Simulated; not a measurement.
# TiRu2: what a guessed cell relaxes into

Where does this trial cell of TiRu2 go when cell and atoms are let free?

Method: DFT PBE, scalar-relativistic, plane waves, PAW.

### 1 The starting structure

It takes space group Fm-3m (No. 225, cubic). Conventional cell: a = 5.845 Å, b = 5.845 Å, c = 5.845 Å, α = 90.00°, β = 90.00°, γ = 90.00°. Ti (site symmetry m-3m) is surrounded by 8 Ru at 2.53 Å. Ru (site symmetry -43m) has 4 Ti at 2.53 Å as nearest neighbours.

Coordinates:

```xyz
3
Lattice="0.0000 2.9227 2.9227 2.9227 0.0000 2.9227 2.9227 2.9227 0.0000" Properties=species:S:1:pos:R:3 pbc="T T T"
Ti    0.0000    0.0000    0.0000
Ru    4.3840    4.3840    4.3840
Ru    1.4613    1.4613    1.4613
```

The cell is invented: random cell by space group and Wyckoff sites (Fm-3m, No. 225). The dimensions are guesses.

### 2 Probe: one point on a coarse mesh

Contents of input.yaml:

```yaml
crystal:
  lattice:
    - [0.0, 2.92268505, 2.92268505]
    - [2.92268505, 0.0, 2.92268505]
    - [2.92268505, 2.92268505, 0.0]
  atoms:
    - { symbol: Ti, position: [0.0, 0.0, 0.0] }
    - { symbol: Ru, position: [0.75, 0.75, 0.75] }
    - { symbol: Ru, position: [0.25, 0.25, 0.25] }
basis:
  ecutwfc: 420
kpoints:
  mp_grid: { grid: [6, 6, 6] }
hamiltonian:
  xc: pbe
scf:
  occupations: { method: gaussian, width: 0.1 }
  lower_state_search: "off"
output:
  forces: true
  stress: true
  eigenvalues: true
```

Started as:

```
dft run input.yaml --threads 1 --pin off --max-ram 2560MiB --backend cpu --events-out ev --progress --plain --runs-dir out
```

The log of the run:

```text
[... 34 lines left out ...]
SCF 1 converged in 8 iterations: F = -14256.110313 eV  dr2 = 3.18e-9
SCF converged after 8 iterations
Free energy (F): -14256.110313 eV
Harris-Foulkes:  -14256.110313 eV  (|F-HF|=1.40e-9)
Internal energy: -14256.090026 eV  (E = F + TS)
E sigma→0 (E₀):  -14256.100169 eV
Entropy (-TS):   -0.020287 eV (-6.762 meV/atom)
Fermi energy:    16.444904 eV
--- Per-component energies (eV) ---
  E_band       = -421.506270
  E_kinetic    = 1307.660888
  E_local      = -4114.412235  (includes V_loc(G=0)·N_el)
  E_nonlocal   = 698.107092
  E_hartree    = 1452.649523
  E_xc         = -477.961206
  E_vxc        = -599.446942  (∫ρ·V_xc dr)
  E_paw        = -7971.723286  (= ΣΔE_a)
  E_vpaw       = -618.713858  (= ΣTr[D̂ρ^β])
  E_aug_tail   = -0.000260  (compensation charges beyond the density's cutoff)
  E_ewald      = -5150.410541
  E_smearing   = -0.020287  (= −TS)
  E_closure    = 0.000000  (closes the sum)
  Σ components = -14256.110313   (vs F -14256.110313, Δ=0.00e0)
--- Forces (eV/Å), atoms counted from 1 ---
  atom   1  Ti    -0.00000000     0.00000000    -0.00000000
  atom   2  Ru     0.00000000     0.00000000     0.00000000
  atom   3  Ru     0.00000000    -0.00000000    -0.00000000
  max |Σ_I F_I| component: 4.63e-17 eV/Å
--- Stress (GPa, compression-positive) ---
       -1.046663      -0.000000      -0.000000
        0.000000      -1.046663       0.000000
       -0.000000       0.000000      -1.046663
  P = ⅓ Tr σ = -1.0467 GPa (-10.467 kbar)
--- Band table (eV; the first three rows and the last of 16) ---
  k-point 0: bands = ["-55.6146", "-55.5518", "-39.8667", "-25.7186", "-25.7186", "-25.7186", "-25.5295", "-25.5295", "-25.5295", "-16.1861", "-16.1861", "-16.1861", "10.4389", "12.4050", "12.4050", "13.6453", "13.6453", "13.6453", "15.5649", "15.5649", "15.5649", "18.1470", "18.1470", "18.4621", "18.4621", "18.4621", "19.6214"]
  k-point 1: bands = ["-55.6102", "-55.5558", "-39.8682", "-25.7108", "-25.7071", "-25.7071", "-25.5431", "-25.5431", "-25.5374", "-16.1870", "-16.1831", "-16.1831", "10.8925", "12.6361", "12.6361", "13.5037", "13.7801", "13.7801", "15.4222", "15.4222", "15.8595", "17.2947", "17.2947", "17.5726", "19.0245", "19.0245", "19.5340"]
  k-point 2: bands = ["-55.5984", "-55.5670", "-39.8714", "-25.6798", "-25.6749", "-25.6749", "-25.5795", "-25.5795", "-25.5688", "-16.1881", "-16.1772", "-16.1772", "12.0816", "13.2868", "13.2868", "13.5008", "14.0775", "14.0775", "15.0854", "15.0854", "15.7438", "16.1787", "16.1787", "16.3084", "19.0825", "19.0825", "19.6732"]
  k-point 15: bands = ["-55.5875", "-55.5771", "-39.8752", "-25.7744", "-25.7460", "-25.6981", "-25.5662", "-25.4939", "-25.4825", "-16.1968", "-16.1728", "-16.1613", "12.7213", "12.8689", "13.0152", "13.9575", "14.0829", "14.6100", "14.8193", "15.3718", "16.1661", "16.5173", "16.5939", "17.7782", "18.8020", "19.3877", "19.8348"]
```

It took 1.5 s on 1 thread of Arm Neoverse V2, shared host; peak memory 0.31 GiB.

The probe gives pressure -1.0 GPa, largest force 0.00 eV/Å, gap on this mesh none (metal). A guess like this is first relaxed loosely on the coarse mesh.

### 3 A loose first relaxation

Changes to input.yaml since step 2:

```diff
@@ -22 +22,6 @@
   eigenvalues: true
+relax:
+  adjacent_minimum: "off"
+  f_tol: 0.04
+  max_steps: 70
+  cell: { stress_tol: 0.4 }
```

Started as:

```
dft run input.yaml --threads 1 --pin off --max-ram 2560MiB --backend cpu --events-out ev --progress --plain --runs-dir out
```

The log of the run:

```text
Warning: RAYON_NUM_THREADS=1 ignored (pool sized by the plan → 1); use --threads N
Engine: dft, aarch64-unknown-linux-gnu
Pseudopotentials: kind: paw
Pseudopotential: Ti, paw, valence charge 12, recommended cutoff 420 eV (normal), Ti.paw
Pseudopotential: Ru, paw, valence charge 16, recommended cutoff 420 eV (normal), Ru.paw
Functional definition: PBE
  parameter kappa = 0.804
  parameter beta = 0.06672455060314922
  exchange = pbe_x(kappa = kappa, mu = beta*pi^2/3)
  correlation = pbe_c(beta = beta)
Crystal: 3 atoms, lattice volume = 49.932 Å³
Basis set: ecut = 420 eV, 941 PW (Γ), exchange–correlation on 60×60×60 points (8 copies of the dense FFT grid, shifted against one another)
Bands: 27, of which v1, the nominal top of the filled ones, is band 22 counted from 1 (21 counted from 0)
Symmetry: 48 space group operations
Space group: Fm-3m (ITA 225), of the structure as read, at distance tolerance 3.7e-5 Å
k-points: 16 of 216
Non-local potential: Ti, projectors of the file, l = 0: 3, l = 1: 2, l = 2: 3, l = 3: 1
Non-local potential: Ru, projectors of the file, l = 0: 3, l = 1: 2, l = 2: 2, l = 3: 1
PAW form: soft (Blöchl's): semilocal exchange-correlation on the pseudo side does not see the compensation charge
PAW one-centre angular grid: Ti, 590 points (default); XC on 64 Gauss nodes
PAW one-centre angular grid: Ru, 590 points (default); XC on 64 Gauss nodes
Initial density: superposition of atomic densities (neutral atoms: chi_scale 0, normalization atom), corrected by the library's trained network
Initial wavefunctions: pseudopotential atomic-orbital guess
Functional: x = pbe(κ = 0.804, μ = 0.2195149727645171), c = pbe(β = 0.06672455060314922)
SCF iter   1: F=—  HF=-14256.112439 eV  |F-HF|=—  |Δ(HF+E_count)|=         —  Δρ=6.57e-3  dr2=2.79e-2  ethr=1.77e-3  ⟨swp⟩=4.6  Hψ=1532  notcnv=0
preconditioner: auto → LDOS  [metal: Δε(μ)=0.029 eV  Ē_g=4.054 eV  σ=0.100 eV  W_gap=0.16  n_scr=14 (ndim 8)  ℏωp=23.5 eV  f_vac=0.012  D(μ)=4.07/eV (n_scr^D=58)  β→1.0]
SCF iter   2: F=—  HF=-14256.127759 eV  |F-HF|=—  |Δ(HF+E_count)|=   1.53e-2  Δρ=1.42e-2  dr2=1.54e-1  ethr=6.35e-5  ⟨swp⟩=2.0  Hψ=956  notcnv=0  defer=6
preconditioner: auto → Kerker (q_TF=auto, 2.671 Å⁻¹)  [metal: Δε(μ)=0.026 eV  Ē_g=3.954 eV  σ=0.100 eV  W_gap=0.14  n_scr=14 (ndim 8)  ℏωp=23.5 eV  f_vac=0.005  D(μ)=4.24/eV (n_scr^D=58)  β→0.5]
SCF iter   3: F=—  HF=-14256.110200 eV  |F-HF|=—  |Δ(HF+E_count)|=   1.76e-2  Δρ=2.32e-3  dr2=3.41e-3  ethr=6.35e-5  ⟨swp⟩=2.0  Hψ=820  notcnv=0  defer=6
SCF iter   4: F=—  HF=-14256.110203 eV  |F-HF|=—  |Δ(HF+E_count)|=   2.66e-6  Δρ=7.34e-4  dr2=2.12e-4  ethr=7.76e-6  ⟨swp⟩=2.0  Hψ=515  notcnv=0  defer=6
SCF iter   5: F=—  HF=-14256.110298 eV  |F-HF|=—  |Δ(HF+E_count)|=   9.47e-5  Δρ=1.65e-4  dr2=1.72e-5  ethr=4.83e-7  ⟨swp⟩=2.1  Hψ=607  notcnv=0  defer=6
SCF iter   6: F=—  HF=-14256.110313 eV  |F-HF|=—  |Δ(HF+E_count)|=   1.51e-5  Δρ=4.99e-5  dr2=1.44e-6  ethr=3.91e-8  ⟨swp⟩=2.0  Hψ=639  notcnv=0  defer=6
SCF iter   7: F=—  HF=-14256.110313 eV  |F-HF|=—  |Δ(HF+E_count)|=   3.40e-7  Δρ=1.28e-5  dr2=1.07e-7  ethr=3.27e-9  ⟨swp⟩=2.0  Hψ=575  notcnv=0  defer=6
SCF iter   8: F=-14256.110313 eV  HF=-14256.110313 eV  |F-HF|=1.40e-9  |Δ(HF+E_count)|=   1.87e-9  Δρ=2.54e-6  dr2=3.18e-9  ethr=2.27e-10  ⟨swp⟩=5.2  Hψ=1434  notcnv=0
SCF 1 converged in 8 iterations: F = -14256.110313 eV  dr2 = 3.18e-9
relax step   1: F+E_penalty+E_count = -14256.11031313 eV  Δ(F+E_penalty+E_count) = +0.000e0 eV  max|allowed force component| = 2.776e-17 eV/Å  Δτ_max = 0.0000 Å  P = -1.047 GPa  Ω = 49.932 Å³  (8 SCF iters, dr2 threshold 1.00e-7 eV, accepted)
Crystal: 3 atoms, lattice volume = 49.494 Å³
Initial density: handed on by an earlier stage of this run
Initial wavefunctions: those handed on with the density
iter 1 solved again at ethr=1.24e-5 eV; its pass at ethr=3.10e-3 eV (dr2=5.44e-3 eV) is discarded
SCF iter   1: F=—  HF=-14256.111837 eV  |F-HF|=—  |Δ(HF+E_count)|=         —  Δρ=2.45e-3  dr2=5.14e-3  ethr=1.24e-5  ⟨swp⟩=2.0  Hψ=1757  notcnv=0
preconditioner: auto → Kerker (q_TF=auto, 2.675 Å⁻¹)  [metal: Δε(μ)=0.016 eV  Ē_g=4.052 eV  σ=0.100 eV  W_gap=0.09  n_scr=14 (ndim 8)  ℏωp=23.6 eV  f_vac=0.003  D(μ)=4.10/eV (n_scr^D=58)]
SCF iter   2: F=—  HF=-14256.111429 eV  |F-HF|=—  |Δ(HF+E_count)|=   4.09e-4  Δρ=1.08e-3  dr2=1.09e-3  ethr=1.17e-5  ⟨swp⟩=1.3  Hψ=438  notcnv=0
SCF iter   3: F=—  HF=-14256.111307 eV  |F-HF|=—  |Δ(HF+E_count)|=   1.22e-4  Δρ=1.40e-4  dr2=1.45e-5  ethr=2.48e-6  ⟨swp⟩=2.0  Hψ=482  notcnv=0
SCF iter   4: F=—  HF=-14256.111314 eV  |F-HF|=—  |Δ(HF+E_count)|=   7.50e-6  Δρ=3.52e-5  dr2=7.08e-7  ethr=3.30e-8  ⟨swp⟩=2.1  Hψ=599  notcnv=0
iter 5 did not close the SCF: its close was put off for the readings that it lacked (scf_convergence_deferred on its scf_iter line)
SCF iter   5: F=-14256.111314 eV  HF=-14256.111314 eV  |F-HF|=3.87e-8  |Δ(HF+E_count)|=   4.05e-8  Δρ=1.39e-5  dr2=1.52e-7  ethr=1.61e-9  ⟨swp⟩=2.8  Hψ=782  notcnv=0
SCF iter   6: F=-14256.111314 eV  HF=-14256.111314 eV  |F-HF|=2.80e-9  |Δ(HF+E_count)|=   1.14e-9  Δρ=4.90e-6  dr2=1.72e-8  ethr=3.45e-10  ⟨swp⟩=2.1  Hψ=1456  notcnv=0
SCF 2 converged in 6 iterations: F = -14256.111314 eV  dr2 = 1.72e-8
relax step   2: F+E_penalty+E_count = -14256.11131413 eV  Δ(F+E_penalty+E_count) = -1.001e-3 eV  max|allowed force component| = 2.005e-16 eV/Å  Δτ_max = 0.0000 Å  P = +0.422 GPa  Ω = 49.494 Å³  energy of the carried Pulay correction = +1.326e-4 eV  (6 SCF iters, dr2 threshold 3.00e-7 eV, accepted)
Crystal: 3 atoms, lattice volume = 49.619 Å³
iter 1 solved again at ethr=9.90e-7 eV; its pass at ethr=3.10e-3 eV (dr2=4.36e-4 eV) is discarded
SCF iter   1: F=—  HF=-14256.111473 eV  |F-HF|=—  |Δ(HF+E_count)|=         —  Δρ=6.98e-4  dr2=4.19e-4  ethr=9.90e-7  ⟨swp⟩=2.3  Hψ=1781  notcnv=0
preconditioner: auto → Kerker (q_TF=auto, 2.674 Å⁻¹)  [metal: Δε(μ)=0.014 eV  Ē_g=4.052 eV  σ=0.100 eV  W_gap=0.08  n_scr=14 (ndim 8)  ℏωp=23.6 eV  f_vac=0.003  D(μ)=4.07/eV (n_scr^D=58)]
SCF iter   2: F=—  HF=-14256.111444 eV  |F-HF|=—  |Δ(HF+E_count)|=   2.99e-5  Δρ=3.05e-4  dr2=8.80e-5  ethr=9.52e-7  ⟨swp⟩=1.2  Hψ=436  notcnv=0
SCF iter   3: F=—  HF=-14256.111439 eV  |F-HF|=—  |Δ(HF+E_count)|=   5.01e-6  Δρ=3.98e-5  dr2=1.02e-6  ethr=2.00e-7  ⟨swp⟩=2.0  Hψ=488  notcnv=0
iter 4 did not close the SCF: its close was put off for the readings that it lacked (scf_convergence_deferred on its scf_iter line)
SCF iter   4: F=-14256.111438 eV  HF=-14256.111438 eV  |F-HF|=4.65e-9  |Δ(HF+E_count)|=   1.21e-7  Δρ=9.14e-6  dr2=5.40e-8  ethr=2.32e-9  ⟨swp⟩=2.0  Hψ=590  notcnv=0
iter 5 did not close the SCF: its close was put off for the readings that it lacked (scf_convergence_deferred on its scf_iter line)
SCF iter   5: F=-14256.111438 eV  HF=-14256.111438 eV  |F-HF|=2.25e-9  |Δ(HF+E_count)|=   1.48e-9  Δρ=3.53e-6  dr2=9.59e-9  ethr=1.23e-10  ⟨swp⟩=2.4  Hψ=758  notcnv=0
SCF iter   6: F=-14256.111438 eV  HF=-14256.111438 eV  |F-HF|=1.75e-10  |Δ(HF+E_count)|=  2.11e-10  Δρ=1.34e-6  dr2=1.23e-9  ethr=2.18e-11  ⟨swp⟩=2.0  Hψ=1132  notcnv=0
SCF 3 converged in 6 iterations: F = -14256.111438 eV  dr2 = 1.23e-9
relax step   3: F+E_penalty+E_count = -14256.11143840 eV  Δ(F+E_penalty+E_count) = -1.243e-4 eV  max|allowed force component| = 6.476e-17 eV/Å  Δτ_max = 0.0000 Å  P = -0.004 GPa  Ω = 49.619 Å³  energy of the carried Pulay correction = +9.463e-5 eV  (6 SCF iters, dr2 threshold 3.00e-7 eV, accepted)
Initial wavefunctions: pseudopotential atomic-orbital guess (no wavefunctions were taken with the density)
iter 1 solved again at ethr=1.07e-7 eV; its pass at ethr=3.10e-3 eV (dr2=4.73e-5 eV) is discarded
SCF iter   1: F=—  HF=-14256.111375 eV  |F-HF|=—  |Δ(HF+E_count)|=         —  Δρ=9.27e-6  dr2=8.59e-9  ethr=1.07e-7  ⟨swp⟩=3.6  Hψ=2857  notcnv=0
eigensolver tolerance schedule: the retry pair's looser diagonalisation over-reported the residual by 5502.96 of it (diagonalisation noise at 0.24 of the residual, at the tolerance the schedule requests for it); recorded, not acted on — ethr = c·dr2/N_el stays at c = 1.0e-1
preconditioner: auto → Kerker (q_TF=auto, 2.674 Å⁻¹)  [metal: Δε(μ)=0.015 eV  Ē_g=4.050 eV  σ=0.100 eV  W_gap=0.08  n_scr=14 (ndim 8)  ℏωp=23.6 eV  f_vac=0.003  D(μ)=4.07/eV (n_scr^D=58)]
SCF iter   2: F=—  HF=-14256.111381 eV  |F-HF|=—  |Δ(HF+E_count)|=   5.92e-6  Δρ=4.69e-6  dr2=2.37e-9  ethr=1.95e-11  ⟨swp⟩=3.0  Hψ=920  notcnv=0
iter 3 did not close the SCF: its close was put off for the readings that it lacked (scf_convergence_deferred on its scf_iter line)
SCF iter   3: F=-14256.111381 eV  HF=-14256.111381 eV  |F-HF|=1.31e-10  |Δ(HF+E_count)|=   1.28e-9  Δρ=8.20e-7  dr2=4.42e-10  ethr=5.39e-12  ⟨swp⟩=2.0  Hψ=783  notcnv=0
iter 4 did not close the SCF: its close was put off for the readings that it lacked (scf_convergence_deferred on its scf_iter line)
SCF iter   4: F=-14256.111381 eV  HF=-14256.111381 eV  |F-HF|=3.64e-12  |Δ(HF+E_count)|=  2.91e-11  Δρ=3.50e-7  dr2=1.13e-10  ethr=1.00e-12  ⟨swp⟩=1.9  Hψ=533  notcnv=0
iter 5 did not close the SCF: its close was put off for the readings that it lacked (scf_convergence_deferred on its scf_iter line)
SCF iter   5: F=-14256.111381 eV  HF=-14256.111381 eV  |F-HF|=5.46e-12  |Δ(HF+E_count)|=  1.64e-11  Δρ=1.25e-7  dr2=1.24e-11  ethr=1.00e-12  ⟨swp⟩=1.0  Hψ=432  notcnv=0
SCF iter   6: F=-14256.111381 eV  HF=-14256.111381 eV  |F-HF|=5.46e-12  |Δ(HF+E_count)|=  7.28e-12  Δρ=3.73e-8  dr2=7.18e-13  ethr=1.00e-12  ⟨swp⟩=1.8  Hψ=958  notcnv=0
SCF 4 converged in 6 iterations: F = -14256.111381 eV  dr2 = 7.18e-13
relax step   4: F+E_penalty+E_count = -14256.11138098 eV  Δ(F+E_penalty+E_count) = +5.742e-5 eV  max|allowed force component| = 5.860e-17 eV/Å  Δτ_max = 0.0000 Å  P = -0.004 GPa  Ω = 49.619 Å³  stress off target by 4.30e-3 GPa  SCF on the basis re-selected at this cell (its energy is not comparable with the rows above)  (6 SCF iters)
basis re-selected at this cell: Δ(F+E_penalty+E_count) = +5.742e-5 eV, ΔP = +0.000 GPa vs the last step (what re-selecting the basis moved, of the pressure what is left beyond the Pulay correction that the steps carried, after the strain that the cell walked since its last selection, with what the two solves' SCF thresholds leave and, on support functions, any second-order correction that the steps lacked; it is no measure of the basis error at this ecutwfc). This SCF's stress stands 4.30e-3 GPa from its target on what of the cell is left free (relax.cell.stress_tol is 4.00e-1 GPa) and its largest allowed force component is 5.86e-17 eV/Å (relax.f_tol is 4.00e-2 eV/Å): within both
SCF converged after 6 iterations
Free energy (F): -14256.111381 eV
Harris-Foulkes:  -14256.111381 eV  (|F-HF|=5.46e-12)
Internal energy: -14256.091016 eV  (E = F + TS)
E sigma→0 (E₀):  -14256.101199 eV
Entropy (-TS):   -0.020365 eV (-6.788 meV/atom)
Fermi energy:    16.577428 eV
--- Per-component energies (eV) ---
  E_band       = -416.052452
  E_kinetic    = 1308.268598
  E_local      = -4098.797903  (includes V_loc(G=0)·N_el)
  E_nonlocal   = 698.178185
  E_hartree    = 1447.431776
  E_xc         = -478.170713
  E_vxc        = -599.732985  (∫ρ·V_xc dr)
  E_paw        = -7971.800740  (= ΣΔE_a)
  E_vpaw       = -618.831599  (= ΣTr[D̂ρ^β])
  E_aug_tail   = -0.000263  (compensation charges beyond the density's cutoff)
  E_ewald      = -5161.199957
  E_smearing   = -0.020365  (= −TS)
  E_closure    = -0.000000  (closes the sum)
  Σ components = -14256.111381   (vs F -14256.111381, Δ=0.00e0)
--- Forces (eV/Å), atoms counted from 1 ---
  atom   1  Ti     0.00000000    -0.00000000     0.00000000
  atom   2  Ru     0.00000000     0.00000000    -0.00000000
  atom   3  Ru     0.00000000    -0.00000000     0.00000000
  max |Σ_I F_I| component: 5.55e-17 eV/Å
--- Stress (GPa, compression-positive) ---
       -0.004304       0.000000       0.000000
        0.000000      -0.004304       0.000000
        0.000000      -0.000000      -0.004304
  P = ⅓ Tr σ = -0.0043 GPa (-0.043 kbar)
--- Band table (eV; the first three rows and the last of 16) ---
  k-point 0: bands = ["-55.4880", "-55.4232", "-39.7225", "-25.5951", "-25.5951", "-25.5951", "-25.4018", "-25.4018", "-25.4018", "-16.0451", "-16.0451", "-16.0451", "10.5477", "12.4989", "12.4989", "13.7556", "13.7556", "13.7556", "15.6895", "15.6895", "15.6895", "18.2961", "18.2961", "18.6086", "18.6086", "18.6086", "19.7731"]
  k-point 1: bands = ["-55.4835", "-55.4274", "-39.7242", "-25.5872", "-25.5833", "-25.5833", "-25.4157", "-25.4157", "-25.4098", "-16.0459", "-16.0420", "-16.0420", "11.0040", "12.7319", "12.7319", "13.6118", "13.8910", "13.8910", "15.5460", "15.5460", "15.9884", "17.4337", "17.4337", "17.7109", "19.1766", "19.1766", "19.6851"]
  k-point 2: bands = ["-55.4713", "-55.4390", "-39.7275", "-25.5555", "-25.5505", "-25.5505", "-25.4529", "-25.4529", "-25.4418", "-16.0470", "-16.0358", "-16.0358", "12.1986", "13.3883", "13.3883", "13.6095", "14.1892", "14.1892", "15.2079", "15.2079", "15.8684", "16.3067", "16.3067", "16.4437", "19.2316", "19.2316", "19.8271"]
  k-point 15: bands = ["-55.4600", "-55.4493", "-39.7315", "-25.6525", "-25.6229", "-25.5743", "-25.4393", "-25.3652", "-25.3536", "-16.0559", "-16.0311", "-16.0193", "12.8195", "12.9724", "13.1228", "14.0734", "14.1962", "14.7244", "14.9369", "15.4942", "16.2981", "16.6494", "16.7259", "17.9184", "18.9526", "19.5439", "19.9848"]
--- Relaxed structure (3 steps of the walk, 3 accepted, 1 SCFs on fresh bases) ---
  F+E_penalty+E_count = -14256.11138098 eV   max|allowed force component| = 5.860e-17 eV/Å   (the final SCF, on the basis selected at the relaxed cell)
  cell:  # Å, volume = 49.6192 Å³
    - [-1.1464587074015077e-34, 2.9165752178484357, 2.9165752178484357]
    - [2.9165752178484357, -2.6113781668589895e-34, 2.9165752178484357]
    - [2.9165752178484357, 2.9165752178484357, 2.1018409635694307e-34]
  atoms:
    - { symbol: Ti, position: [-1.2941796790520671e-36, -2.0142011910992654e-35, -2.3330985042800504e-35] }
    - { symbol: Ru, position: [0.7500000000000002, 0.7500000000000002, 0.7500000000000002] }
    - { symbol: Ru, position: [0.25, 0.25, 0.25] }
```

Run time: 5.8 s. Hardware: 1 thread of Arm Neoverse V2, shared host; peak memory 0.32 GiB.

Step by step:

| step | energy from step 1 (eV/cell) | largest force component (eV/Å) | pressure (GPa) | volume (Å³) |
| --- | --- | --- | --- | --- |
| 1 | 0.0000 | 0.0000 | -1.05 | 49.93 |
| 2 | -0.0010 | 0.0000 | 0.42 | 49.49 |
| 3 | -0.0011 | 0.0000 | 0.00 | 49.62 |
| 4 | -0.0011 | 0.0000 | 0.00 | 49.62 |

Step 1 is the start. Step 4 repeats the geometry before it on a plane-wave basis chosen anew for that cell, so its energy need not be comparable with the rows above.

Lengths and angles in the start's conventional setting:

|  | before | after | change |
| --- | --- | --- | --- |
| a (Å) | 5.845 | 5.833 | -0.2 % |
| b (Å) | 5.845 | 5.833 | -0.2 % |
| c (Å) | 5.845 | 5.833 | -0.2 % |
| volume (Å³/atom) | 16.64 | 16.54 | -0.6 % |
| shortest distance (Å) | 2.531 | 2.526 | -0.2 % |
| space group (0.01 Å) | Fm-3m | Fm-3m | same |

The run keeps the 48 symmetry operations of the start, so it could not have lowered the symmetry.

(Continued in part 2 of 2.)
